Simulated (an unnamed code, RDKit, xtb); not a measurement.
# BSi3H8Br: ranking a sample of isomers, part 2 of 2

Which of a sample of isomers of BSi3H8Br is the most stable in the gas at 298.15 K, and what are its properties? The sample is small against all isomers, and the most stable one of this formula need not be in it.

xtb, the unnamed code and PySCF; isolated molecules.

## 9. The final energy

Single points at CCSD(T)/def2-SVP + MP2/def2-TZVPP - MP2/def2-SVP on the refined geometries decide the order.

c103c, CCSD(T)/def2-SVP:

The input, input.yaml:

```yaml
crystal:
  periodic: [false, false, false]
  atoms:
    - {symbol: B, position_ang: [-0.452245, 2.870932, 0.259609]}
    - {symbol: Br, position_ang: [-2.562677, 2.854002, -0.511028]}
    - {symbol: Si, position_ang: [0.525876, 1.714560, -1.076550]}
    - {symbol: Si, position_ang: [-0.740775, -0.265319, -1.158626]}
    - {symbol: Si, position_ang: [-2.915044, 0.601485, -0.933739]}
    - {symbol: H, position_ang: [-0.268410, 4.067868, 0.202032]}
    - {symbol: H, position_ang: [-0.594302, 2.392886, 1.364329]}
    - {symbol: H, position_ang: [0.555584, 2.232823, -2.483856]}
    - {symbol: H, position_ang: [1.926316, 1.349661, -0.686120]}
    - {symbol: H, position_ang: [-0.534826, -1.161999, 0.021368]}
    - {symbol: H, position_ang: [-0.725566, -1.090265, -2.406620]}
    - {symbol: H, position_ang: [-3.773354, 0.632238, -2.152648]}
    - {symbol: H, position_ang: [-3.730378, 0.145926, 0.228319]}
basis:
  gaussian:
    orbitals: def2-SVP
correlation:
  method: ccsd_t
  frozen_orbitals: {H: 0, Br: 9, Si: 5, B: 1}
```

Command:

```sh
$ dft run input.yaml --threads 2 --pin off --max-ram 5220MiB --events-out events.jsonl --progress --plain --runs-dir runs
```

The log of the run, cut to the lines that bear on the results:

```text
Warning: RAYON_NUM_THREADS=2 ignored (pool sized by the plan → 2); use --threads N
Functional definition: HF
  name "HF"
[...]
1363 factors; integrals over basis functions are off by at most 1.4e-3 eV
[...]
mean field -94367.60528111 eV, -3467.9455294207 hartree, gradient 3.2e-6 eV, S^2 0.000000; 0 other end points of the search recorded, 0 dependent functions left out
25 core orbitals not correlated: weight in the atoms' cores, before any rotation towards them, 1.000 or more for the frozen orbitals, at most 0.000 for the correlated occupied ones
reference -94367.60528111 eV, -3467.9455294207 hartree; 20, 20 occupied and 95, 95 virtual orbitals, 1363 factors
second order -17.10772010 eV of doubles, -0.00000000 eV of singles
cycle   1  -18.40631174 eV  change    -1.3e0 eV  update   1.1e-1
[...]
cycle   9  -19.08677722 eV  change   -1.8e-5 eV  update   1.9e-5
perturbative correction -0.56151100 eV, -0.0206351485 hartree
Total energy: -94387.25356933 eV, -3468.6675906946 hartree
```

Wall time 24 s (2 threads of Intel Xeon Platinum 8259CL at 2.50GHz (Skylake/Cascade Lake), shared host); peak memory 0.9 GiB.

## 10. c103c at MP2/def2-TZVPP

input.yaml, as its differences from that of step 9:

```diff
@@ -17,6 +17,3 @@
 basis:
-  gaussian:
-    orbitals: def2-SVP
-correlation:
-  method: ccsd_t
-  frozen_orbitals: {H: 0, Br: 9, Si: 5, B: 1}
+  gaussian: {orbitals: def2-TZVPP}
+correlation: {method: mp2, frozen_orbitals: {H: 0, Br: 9, Si: 5, B: 1}}
```

Command:

```sh
$ dft run input.yaml --threads 2 --pin off --max-ram 5220MiB --events-out events.jsonl --progress --plain --runs-dir runs
```

The log of the run:

```text
Warning: RAYON_NUM_THREADS=2 ignored (pool sized by the plan → 2); use --threads N
[... 2 set-up lines as earlier in the session ...]
  exchange = exact_x
  correlation = 0
1856 factors; integrals over basis functions are off by at most 1.5e-3 eV
mean field evaluation 1: about -94382.2736 eV, gradient 2.2e1 eV
mean field evaluation 2: about -94382.6152 eV, gradient 2.2e1 eV
mean field evaluation 4: about -94385.2522 eV, gradient 3.5e0 eV
mean field evaluation 8: about -94385.3109 eV, gradient 1.8e-1 eV
mean field evaluation 16: about -94385.3112 eV, gradient 2.3e-6 eV
mean field -94385.31120012 eV, -3468.5962099427 hartree, gradient 2.3e-6 eV, S^2 0.000000; 0 other end points of the search recorded, 0 dependent functions left out
25 core orbitals not correlated: weight in the atoms' cores, before any rotation towards them, 1.000 or more for the frozen orbitals, at most 0.000 for the correlated occupied ones
reference -94385.31120012 eV, -3468.5962099427 hartree; 20, 20 occupied and 272, 272 virtual orbitals, 1856 factors
second order -20.94591988 eV of doubles, -0.00000000 eV of singles
Total energy: -94406.25712000 eV, -3469.3659583005 hartree
```

Run time: 17 s. Hardware: 2 threads of Intel Xeon Platinum 8259CL at 2.50GHz (Skylake/Cascade Lake), shared host; peak memory 1.1 GiB.

## 11. c537a at CCSD(T)/def2-SVP

The input, input.yaml:

```yaml
crystal:
  periodic: [false, false, false]
  atoms:
    - {symbol: B, position_ang: [0.907638, 3.055346, 1.150820]}
    - {symbol: Br, position_ang: [-0.349355, 3.679745, -0.763121]}
    - {symbol: Si, position_ang: [1.880242, 1.544273, 0.200951]}
    - {symbol: Si, position_ang: [0.125615, 1.461513, -1.340463]}
    - {symbol: Si, position_ang: [-1.803680, 0.305225, -0.684932]}
    - {symbol: H, position_ang: [1.466362, 4.097926, 1.397609]}
    - {symbol: H, position_ang: [-0.006563, 2.714308, 1.867546]}
    - {symbol: H, position_ang: [2.070263, 0.242608, 0.915734]}
    - {symbol: H, position_ang: [3.142629, 1.878731, -0.531010]}
    - {symbol: H, position_ang: [0.298380, 1.463225, -2.825796]}
    - {symbol: H, position_ang: [-1.990547, 0.502316, 0.782210]}
    - {symbol: H, position_ang: [-2.993158, 0.822480, -1.425359]}
    - {symbol: H, position_ang: [-1.626014, -1.150138, -0.978925]}
basis:
  gaussian: {orbitals: def2-SVP}
correlation: {method: ccsd_t, frozen_orbitals: {H: 0, Br: 9, Si: 5, B: 1}}
```

Command:

```sh
$ dft run input.yaml --threads 2 --pin off --max-ram 5220MiB --events-out events.jsonl --progress --plain --runs-dir runs
```

The log of the run, cut to the lines that bear on the results:

```text
Warning: RAYON_NUM_THREADS=2 ignored (pool sized by the plan → 2); use --threads N
[... 2 set-up lines as earlier in the session ...]
[...]
1364 factors; integrals over basis functions are off by at most 1.1e-3 eV
[...]
mean field -94367.46140617 eV, -3467.9402421140 hartree, gradient 3.2e-6 eV, S^2 0.000000; 0 other end points of the search recorded, 0 dependent functions left out
25 core orbitals not correlated: weight in the atoms' cores, before any rotation towards them, 1.000 or more for the frozen orbitals, at most 0.000 for the correlated occupied ones
reference -94367.46140617 eV, -3467.9402421140 hartree; 20, 20 occupied and 95, 95 virtual orbitals, 1364 factors
second order -17.00914149 eV of doubles, -0.00000000 eV of singles
cycle   1  -18.31186660 eV  change    -1.3e0 eV  update   1.1e-1
[...]
cycle   9  -19.00131127 eV  change   -1.2e-5 eV  update   2.2e-5
perturbative correction -0.55424083 eV, -0.0203679747 hartree
Total energy: -94387.01695826 eV, -3468.6588953983 hartree
```

Run time: 24 s. Hardware: 2 threads of Intel Xeon Platinum 8259CL at 2.50GHz (Skylake/Cascade Lake), shared host; peak memory 0.89 GiB.

## 12. The ranking

Energies in kcal/mol from c103c; G adds the thermal terms to the CCSD(T)/def2-SVP + MP2/def2-TZVPP - MP2/def2-SVP energy.

| label | SMILES | spin | PBE0-D3(BJ)/def2-SVP | HF/def2-SVP | MP2/def2-SVP | CCSD(T)/def2-SVP + MP2/def2-TZVPP - MP2/def2-SVP | G | share at equilibrium | T1 |
| --- | --- | --- | --- | --- | --- | --- | --- | --- | --- |
| c103c | [BH2]1[SiH2][SiH2][SiH2][Br]1 ‡ | singlet | 0.0 | 0.0 | 0.0 | 0.0 | 0.0 | 70.8 % | 0.011 |
| c249a | B[Si]([SiH3])([SiH3])Br | singlet | 6.5 | -7.8 | 3.2 | 4.1 | 0.6 | 25.9 % | 0.011 |
| c852b | B[Si@@H]([SiH3])[SiH2]Br | singlet | 6.7 | -7.4 | 3.4 | 4.5 | 2.0 | 2.6 % | 0.011 |
| c758d | B[Si@@H](Br)[SiH2][SiH3] | singlet | 7.7 | -6.8 | 4.8 | 5.5 | 2.8 | 0.6 % | 0.011 |
| c537a | [SiH3][SiH]1[SiH2][BH2][Br]1 ‡ | singlet | 6.3 | 3.3 | 5.6 | 5.6 | 4.1 | 0.1 % | 0.011 |

‡ marks the bonded skeleton alone, with all bonds drawn single: no Lewis structure was assigned that passes a check against the bond lengths.

Lowest found: c103c, `[BH2]1[SiH2][SiH2][SiH2][Br]1` ‡, a singlet. Bond lengths: B1–Br2 2.247 Å, B1–Si3 2.020 Å, Si3–Si4 2.352 Å, Br2–Si5 2.319 Å, Si4–Si5 2.351 Å, B1–H6 1.212 Å, B1–H7 1.212 Å, Si3–H8 1.500 Å, Si3–H9 1.499 Å, Si4–H10 1.496 Å, Si4–H11 1.496 Å, Si5–H12 1.491 Å, Si5–H13 1.491 Å. Some angles: B1–Br2–Si5 102.3°, Br2–B1–Si3 102.9°, B1–Si3–Si4 104.1°, Si3–Si4–Si5 100.6°, Br2–Si5–Si4 103.6°, Br2–B1–H6 97.7°, Br2–B1–H7 101.5°, Si3–B1–H6 117.4°, Si3–B1–H7 115.7°, B1–Si3–H8 115.6°.

```xyz
13

B    -0.4522    2.8709    0.2596
Br   -2.5627    2.8540   -0.5110
Si    0.5259    1.7146   -1.0765
Si   -0.7408   -0.2653   -1.1586
Si   -2.9150    0.6015   -0.9337
H    -0.2684    4.0679    0.2020
H    -0.5943    2.3929    1.3643
H     0.5556    2.2328   -2.4839
H     1.9263    1.3497   -0.6861
H    -0.5348   -1.1620    0.0214
H    -0.7256   -1.0903   -2.4066
H    -3.7734    0.6322   -2.1526
H    -3.7304    0.1459    0.2283
```

‡ marks the bonded skeleton alone, with all bonds drawn single: no Lewis structure was assigned that passes a check against the bond lengths.

## 13. What came out

This closing draws on all 2 parts.

| quantity | value |
| --- | --- |
| lowest structure found | [BH2]1[SiH2][SiH2][SiH2][Br]1 ‡, singlet |
| next finalist | B[Si]([SiH3])([SiH3])Br, singlet, 0.6 kcal/mol higher in G |
| share at equilibrium, among the finalists | 70.8 % |
| funnel | 17 starts, 15 minima at GFN2-xTB, 11 screening runs, 5 relaxed, 5 ranked |

What this shows: The search ends on `[BH2]1[SiH2][SiH2][SiH2][Br]1` ‡. Its margin of 0.6 kcal/mol is inside the likely error of CCSD(T)/def2-SVP + MP2/def2-TZVPP - MP2/def2-SVP with harmonic terms (about 1.5 kcal/mol), so the order of the first two is not settled. PBE0-D3(BJ)/def2-SVP and MP2/def2-SVP already put its bonding pattern lowest among the structures in one piece; HF/def2-SVP favours the singlet B[Si]([SiH3])([SiH3])Br. 6 minima inside the window were never screened. The search is not exhaustive (a finite list of starts, one conformer a finalist), so a lower isomer can't be ruled out. Only 5 drawn patterns were tried, so whole families of isomers are missing, and the result ranks this sample alone. The lowest isomer need not be the one that is made and kept in a bottle, which depends on barriers.

‡ marks the bonded skeleton alone, with all bonds drawn single: no Lewis structure was assigned that passes a check against the bond lengths.
